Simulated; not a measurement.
# Si2Ag: further runs on a relaxed guess

This session takes a relaxed cell of Si2Ag and sets out to compute bands, density of states and charges.

Computed with an electronic-structure code (DFT PBE, scalar-relativistic, plane waves, PAW, unless a step's input says otherwise).

2 further runs of the same task are left out: 1 that didn't finish, 1 set aside as unsound or not needed.

### 1 The system as given

Symmetry: P4/mmm, No. 123, tetragonal system. Conventional cell: a = 3.531 Å, b = 3.531 Å, c = 4.271 Å, α = 90.00°, β = 90.00°, γ = 90.00°. Si (site symmetry mmm) is surrounded by 4 Si at 2.50 Å and 4 Ag at 2.77 Å. Ag (site symmetry 4/mmm) is surrounded by 8 Si at 2.77 Å.

Coordinates:

```
Si Ag
1.0
     3.53056    0.00000    0.00000
     0.00000    3.53056    0.00000
     0.00000    0.00000    4.27127
Si Ag
2 1
Direct
  0.00000 0.50000 0.00000
  0.50000 0.00000 0.00000
  0.00000 0.00000 0.50000
```

It is the end of an earlier relaxation with the same method, from a generated guess; it needn't be the stable form of this composition. At a tolerance of 0.05 Å it has space group P4/mmm (No. 123); it has 17.75 Å³/atom, an uncorrected energy of +0.32 eV/atom over the elements.

### 2 Bands, states and charges

Contents of input.yaml:

```yaml
crystal:
  lattice:
    - [3.5305612838, 0.0, 0.0]
    - [0.0, 3.5305612838, 0.0]
    - [0.0, 0.0, 4.2712694266]
  atoms:
    - { symbol: Si, position: [0.0, 0.5, 0.0] }
    - { symbol: Si, position: [0.5, 0.0, 0.0] }
    - { symbol: Ag, position: [0.0, 0.0, 0.5] }
basis:
  ecutwfc: 420
kpoints:
  mp_grid: { grid: [14, 14, 12] }
  band_path:
    path:
      - [[0.0, 0.0, 0.0], [0.0, 0.5, 0.0], [0.5, 0.5, 0.0], [0.0, 0.0, 0.0], [0.0, 0.0, 0.5], [0.0, 0.5, 0.5], [0.5, 0.5, 0.5], [0.0, 0.0, 0.5]]
      - [[0.0, 0.5, 0.0], [0.0, 0.5, 0.5]]
      - [[0.5, 0.5, 0.0], [0.5, 0.5, 0.5]]
    npoints: 14
hamiltonian:
  xc: pbe
scf:
  occupations: { method: gaussian, width: 0.1 }
  n_extra_bands: 7
output:
  forces: true
  stress: true
  eigenvalues: true
  populations: true
  dos: { projected: true, de: 0.02, nscf_kmesh: { grid: [17, 17, 15] } }
  bader: true
  write_density: true
  write_potential: true
  elf: true
  volumetric_format: npy
```

On the command line:

```sh
dft run input.yaml --threads 1 --pin off --max-ram 2560MiB --backend cpu --events-out ev --progress --plain --runs-dir out
```

Output:

```text
Warning: RAYON_NUM_THREADS=1 ignored (pool sized by the plan → 1); use --threads N
scf.n_extra_bands = 7 over 14 filled bands (N_el = 27.0): the run solves 21 bands
Engine: dft, aarch64-unknown-linux-gnu
Pseudopotentials: kind: paw
Pseudopotential: Si, paw, valence charge 4, recommended cutoff 420 eV (normal), Si.paw
Pseudopotential: Ag, paw, valence charge 19, recommended cutoff 420 eV (normal), Ag.paw
Functional definition: PBE
  parameter kappa = 0.804
  parameter beta = 0.06672455060314922
  exchange = pbe_x(kappa = kappa, mu = beta*pi^2/3)
  correlation = pbe_c(beta = beta)
Crystal: 3 atoms, lattice volume = 53.241 Å³
Basis set: ecut = 420 eV, 1043 PW (Γ), exchange–correlation on 48×48×60 points (8 copies of the dense FFT grid, shifted against one another)
Bands: 21, of which v1, the nominal top of the filled ones, is band 14 counted from 1 (13 counted from 0)
Symmetry: 16 space group operations
Space group: P4/mmm (ITA 123), of the structure as read, at distance tolerance 3.8e-5 Å
k-points: 252 of 2352
Non-local potential: Si, projectors of the file, l = 0: 2, l = 1: 2, l = 2: 2
Non-local potential: Ag, projectors of the file, l = 0: 3, l = 1: 2, l = 2: 2, l = 3: 1
PAW form: soft (Blöchl's): semilocal exchange-correlation on the pseudo side does not see the compensation charge
PAW one-centre angular grid: Si, 110 points (default); XC on 64 Gauss nodes
PAW one-centre angular grid: Ag, 590 points (default); XC on 64 Gauss nodes
Initial density: superposition of atomic densities (neutral atoms: chi_scale 0, normalization atom), corrected by the library's trained network
Initial wavefunctions: pseudopotential atomic-orbital guess
Functional: x = pbe(κ = 0.804, μ = 0.2195149727645171), c = pbe(β = 0.06672455060314922)
SCF iter   1: F=—  HF=-8861.215207 eV  |F-HF|=—  |Δ(HF+E_count)|=         —  Δρ=3.33e-3  dr2=9.23e-3  ethr=1.77e-3  ⟨swp⟩=5.7  Hψ=26366  notcnv=0  defer=36
preconditioner: auto → Kerker (q_TF=auto, 2.436 Å⁻¹)  [metal: Δε(μ)=0.003 eV  Ē_g=10.699 eV  σ=0.100 eV  W_gap=0.02  n_scr=14 (ndim 8)  ℏωp=22.2 eV  f_vac=0.007  D(μ)=0.98/eV (n_scr^D=6)]
SCF iter   2: F=—  HF=-8861.214339 eV  |F-HF|=—  |Δ(HF+E_count)|=   8.68e-4  Δρ=1.67e-3  dr2=2.04e-3  ethr=3.42e-5  ⟨swp⟩=1.9  Hψ=8521  notcnv=0  defer=83
SCF iter   3: F=—  HF=-8861.214048 eV  |F-HF|=—  |Δ(HF+E_count)|=   2.91e-4  Δρ=6.22e-4  dr2=4.41e-4  ethr=7.54e-6  ⟨swp⟩=2.4  Hψ=6967  notcnv=0  defer=83
SCF iter   4: F=—  HF=-8861.213987 eV  |F-HF|=—  |Δ(HF+E_count)|=   6.09e-5  Δρ=1.39e-4  dr2=9.01e-6  ethr=1.63e-6  ⟨swp⟩=2.1  Hψ=6715  notcnv=0  defer=83
SCF iter   5: F=—  HF=-8861.214015 eV  |F-HF|=—  |Δ(HF+E_count)|=   2.82e-5  Δρ=3.29e-5  dr2=8.37e-7  ethr=3.34e-8  ⟨swp⟩=2.0  Hψ=7062  notcnv=0  defer=83
SCF iter   6: F=—  HF=-8861.214016 eV  |F-HF|=—  |Δ(HF+E_count)|=   6.67e-7  Δρ=1.17e-5  dr2=1.37e-7  ethr=3.70e-10  ⟨swp⟩=13.1  Hψ=38658  notcnv=0
SCF iter   7: F=-8861.214016 eV  HF=-8861.214016 eV  |F-HF|=1.49e-9  |Δ(HF+E_count)|=   9.49e-8  Δρ=3.46e-6  dr2=8.90e-9  ethr=3.70e-10  ⟨swp⟩=9.5  Hψ=30915  notcnv=0
SCF 1 converged in 7 iterations: F = -8861.214016 eV  dr2 = 8.90e-9
NSCF: frozen V_eff on 129 k-points
NSCF: frozen V_eff on 360 k-points
SCF converged after 7 iterations
Free energy (F): -8861.214016 eV
Harris-Foulkes:  -8861.214016 eV  (|F-HF|=1.49e-9)
Internal energy: -8861.209119 eV  (E = F + TS)
E sigma→0 (E₀):  -8861.211567 eV
Entropy (-TS):   -0.004898 eV (-1.633 meV/atom)
Fermi energy:    10.849410 eV
--- Per-component energies (eV) ---
  E_band       = -325.263729
  E_kinetic    = 607.144204
  E_local      = -3358.841906  (includes V_loc(G=0)·N_el)
  E_nonlocal   = 130.280261
  E_hartree    = 1519.810501
  E_xc         = -295.649969
  E_vxc        = -328.967343  (∫ρ·V_xc dr)
  E_paw        = -4926.084072  (= ΣΔE_a)
  E_vpaw       = -414.502245  (= ΣTr[D̂ρ^β])
  E_aug_tail   = 0.000323  (compensation charges beyond the density's cutoff)
  E_ewald      = -2537.868461
  E_smearing   = -0.004898  (= −TS)
  E_closure    = 0.000000  (closes the sum)
  Σ components = -8861.214016   (vs F -8861.214016, Δ=0.00e0)
--- Forces (eV/Å), atoms counted from 1 ---
  atom   1  Si     0.00000000     0.00000000     0.00000000
  atom   2  Si    -0.00000000     0.00000000     0.00000000
  atom   3  Ag     0.00000000     0.00000000     0.00000000
  max |Σ_I F_I| component: 1.97e-31 eV/Å
--- Stress (GPa, compression-positive) ---
        0.028346       0.000000       0.000000
        0.000000       0.028346       0.000000
        0.000000       0.000000       0.023569
  P = ⅓ Tr σ = 0.0268 GPa (0.268 kbar)
--- Band table (eV; the first three rows and the last of 252) ---
  k-point 0: bands = ["-81.7429", "-45.2773", "-45.1782", "-45.1782", "-1.5209", "5.0859", "5.3741", "5.7966", "5.7966", "6.3393", "7.4527", "8.8661", "8.8661", "10.6062", "11.2520", "14.0939", "15.6018", "19.3988", "19.8536", "19.8536", "20.5114"]
  k-point 1: bands = ["-81.7429", "-45.2773", "-45.1782", "-45.1782", "-1.4845", "5.0986", "5.3799", "5.7547", "5.7547", "6.3405", "7.0803", "8.9594", "8.9594", "11.0728", "11.2017", "14.0874", "15.6195", "19.3850", "19.5894", "19.5894", "20.0505"]
  k-point 2: bands = ["-81.7429", "-45.2774", "-45.1782", "-45.1782", "-1.3806", "5.1341", "5.3782", "5.6492", "5.6492", "6.3438", "6.3532", "9.2129", "9.2129", "11.0671", "12.0568", "14.1213", "15.6650", "18.6042", "18.6042", "19.3473", "20.0611"]
  k-point 251: bands = ["-81.7425", "-45.2767", "-45.1841", "-45.1841", "3.0387", "3.0387", "4.8824", "5.6027", "5.7591", "5.8599", "6.5066", "7.7308", "7.7308", "9.2329", "9.2329", "11.0498", "14.3192", "22.3885", "22.3885", "22.9259", "22.9259"]
--- Löwdin populations: 3 sites ---
  site symbol       q [e]
     0     Si      4.2260
     1     Si      4.2260
     2     Ag     18.3349
  spilling = 0.007893 (of n_electrons = 27.000000)
--- Bader charges: 3 sites ---
  site symbol  charge [e]  shift [e]
     0     Si      0.0297     0.0002
     1     Si      0.0297     0.0002
     2     Ag     -0.0594     0.0004
  estimated error of the sums over rays = 2.6e-4 e
```

It took 38 s on 1 thread of Arm Neoverse V2, shared host; peak memory 0.52 GiB.

Site by site:

```csv
atom,Löwdin electrons,Bader charge (e),Bader volume (Å³)
Si1,4.23,+0.03,16.6
Si2,4.23,+0.03,16.6
Ag3,18.33,-0.06,20.1
```

The Löwdin counts miss 0.21 of the 27 electrons, which the atomic orbitals do not span, so they are no charges.

From bands.tsv, the levels nearest the Fermi level at the path's corners, in eV from the Fermi level:

```
point  band 10  band 11  band 12  band 13  band 14  band 15  band 16  band 17
    Γ    -4.51    -3.40    -1.98    -1.98    -0.24     0.40     3.24     4.75
    X    -4.82    -4.11    -1.01     0.41     1.33     1.71     2.06     2.92
    M    -5.71    -4.35    -3.84    -3.27     2.98     2.98     3.09     4.67
    Γ    -4.51    -3.40    -1.98    -1.98    -0.24     0.40     3.24     4.75
    Z    -5.16    -4.49    -0.52    -0.52    -0.30     2.32     4.97     5.28
    R    -4.74    -4.07    -3.13    -2.97     1.15     1.91     3.27     4.18
    A    -4.99    -4.34    -3.12    -3.12    -1.62    -1.62     0.20     3.47
    Z    -5.16    -4.49    -0.52    -0.52    -0.30     2.32     4.97     5.28
    X    -4.82    -4.11    -1.01     0.41     1.33     1.71     2.06     2.92
    R    -4.74    -4.07    -3.13    -2.97     1.15     1.91     3.27     4.18
    M    -5.71    -4.35    -3.84    -3.27     2.98     2.98     3.09     4.67
    A    -4.99    -4.34    -3.12    -3.12    -1.62    -1.62     0.20     3.47
```

Counts of states by energy window (eV from the Fermi level), total and by projection:

| from | to | total | Si 3s | Si 3p | Ag 5s | Ag 4d |
| --- | --- | --- | --- | --- | --- | --- |
| -8 | -7 | 0.79 | 0.36 | 0.23 | 0.01 | 0.20 |
| -7 | -6 | 0.93 | 0.18 | 0.33 | 0.03 | 0.39 |
| -6 | -5 | 5.82 | 0.12 | 0.86 | 0.11 | 4.70 |
| -5 | -4 | 3.81 | 0.12 | 0.45 | 0.04 | 3.18 |
| -4 | -3 | 1.51 | 0.16 | 0.66 | 0.10 | 0.58 |
| -3 | -2 | 1.37 | 0.17 | 0.81 | 0.09 | 0.26 |
| -2 | -1 | 1.26 | 0.14 | 0.86 | 0.06 | 0.14 |
| -1 | 0 | 1.03 | 0.12 | 0.71 | 0.04 | 0.10 |
| 0 | 1 | 1.02 | 0.15 | 0.61 | 0.09 | 0.07 |
| 1 | 2 | 1.15 | 0.18 | 0.63 | 0.14 | 0.06 |
| 2 | 3 | 1.25 | 0.18 | 0.62 | 0.17 | 0.05 |
| 3 | 4 | 1.47 | 0.15 | 0.60 | 0.22 | 0.03 |
| 4 | 5 | 1.53 | 0.13 | 0.50 | 0.19 | 0.02 |
| 5 | 6 | 1.64 | 0.12 | 0.43 | 0.12 | 0.01 |

A further 10 or so states lie below the table's range.

Density in a lattice plane of the grid's cell (edges 3.53 and 4.27 Å, at 0.000 of the third edge), which holds Si and Ag.

Ten even steps from '0' (0.05 e/Å³) to '9' (21.11 e/Å³):
```
00000000000000000000
00000000000000000000
00000000000000000000
00000000000000000000
00000000000000000000
00000000000000000000
22100000000000000012
54310000000000000134
87531000000000001357
98631000000000001368
87531000000000001357
54310000000000000134
22100000000000000012
00000000000000000000
00000000000000000000
00000000000000000000
00000000000000000000
00000000000000000000
00000000000000000000
00000000000000000000
```
Columns run along the first of these edges and rows up along the second, over one cell in 20 and 20 even steps from the bottom left corner. Atoms in the plane (fractional): Si at (0.50, 0.00), Ag at (0.00, 0.50).

ELF in the same plane.

Values, 12 rows by 10 columns:
```
0.13 0.23 0.50 0.60 0.40 0.34 0.40 0.60 0.50 0.23
0.17 0.22 0.43 0.66 0.66 0.57 0.66 0.66 0.43 0.22
0.21 0.20 0.25 0.44 0.62 0.65 0.62 0.44 0.25 0.20
0.47 0.40 0.26 0.23 0.33 0.40 0.33 0.23 0.26 0.40
0.72 0.61 0.42 0.22 0.18 0.19 0.18 0.22 0.42 0.61
0.87 0.71 0.49 0.25 0.16 0.13 0.16 0.25 0.49 0.71
0.72 0.61 0.42 0.22 0.18 0.19 0.18 0.22 0.42 0.61
0.47 0.40 0.26 0.23 0.33 0.40 0.33 0.23 0.26 0.40
0.21 0.20 0.25 0.44 0.62 0.65 0.62 0.44 0.25 0.20
0.17 0.22 0.43 0.66 0.66 0.57 0.66 0.66 0.43 0.22
0.13 0.23 0.50 0.60 0.40 0.34 0.40 0.60 0.50 0.23
0.11 0.21 0.49 0.49 0.31 0.63 0.31 0.49 0.49 0.21
```
Columns run along the first of these edges and rows up along the second, over one cell in 10 and 12 even steps from the bottom left corner. Atoms in the plane (fractional): Si at (0.50, 0.00), Ag at (0.00, 0.50).

Both are smooth fields of the valence electrons: close to the nuclei they are not physical.

Maxima of ELF outside the ion cores: 0.82 on the Si–Si line, 1.0 Å from Si; 0.71 in the shell around Si, 0.9 Å from Si.

### 3 What came out

| quantity | value |
| --- | --- |
| gap | none (metal) |
| states at the Fermi level | 0.91 per eV per cell |
| Bader charges | Si +0.03, Ag -0.06 e |

What this shows: There is no gap at this level. Of the projected weight within 0.25 eV of the Fermi level, the largest part is Si 3p (73 %). Bader charges reach 0.1 e, so charge transfer in this metal is small.
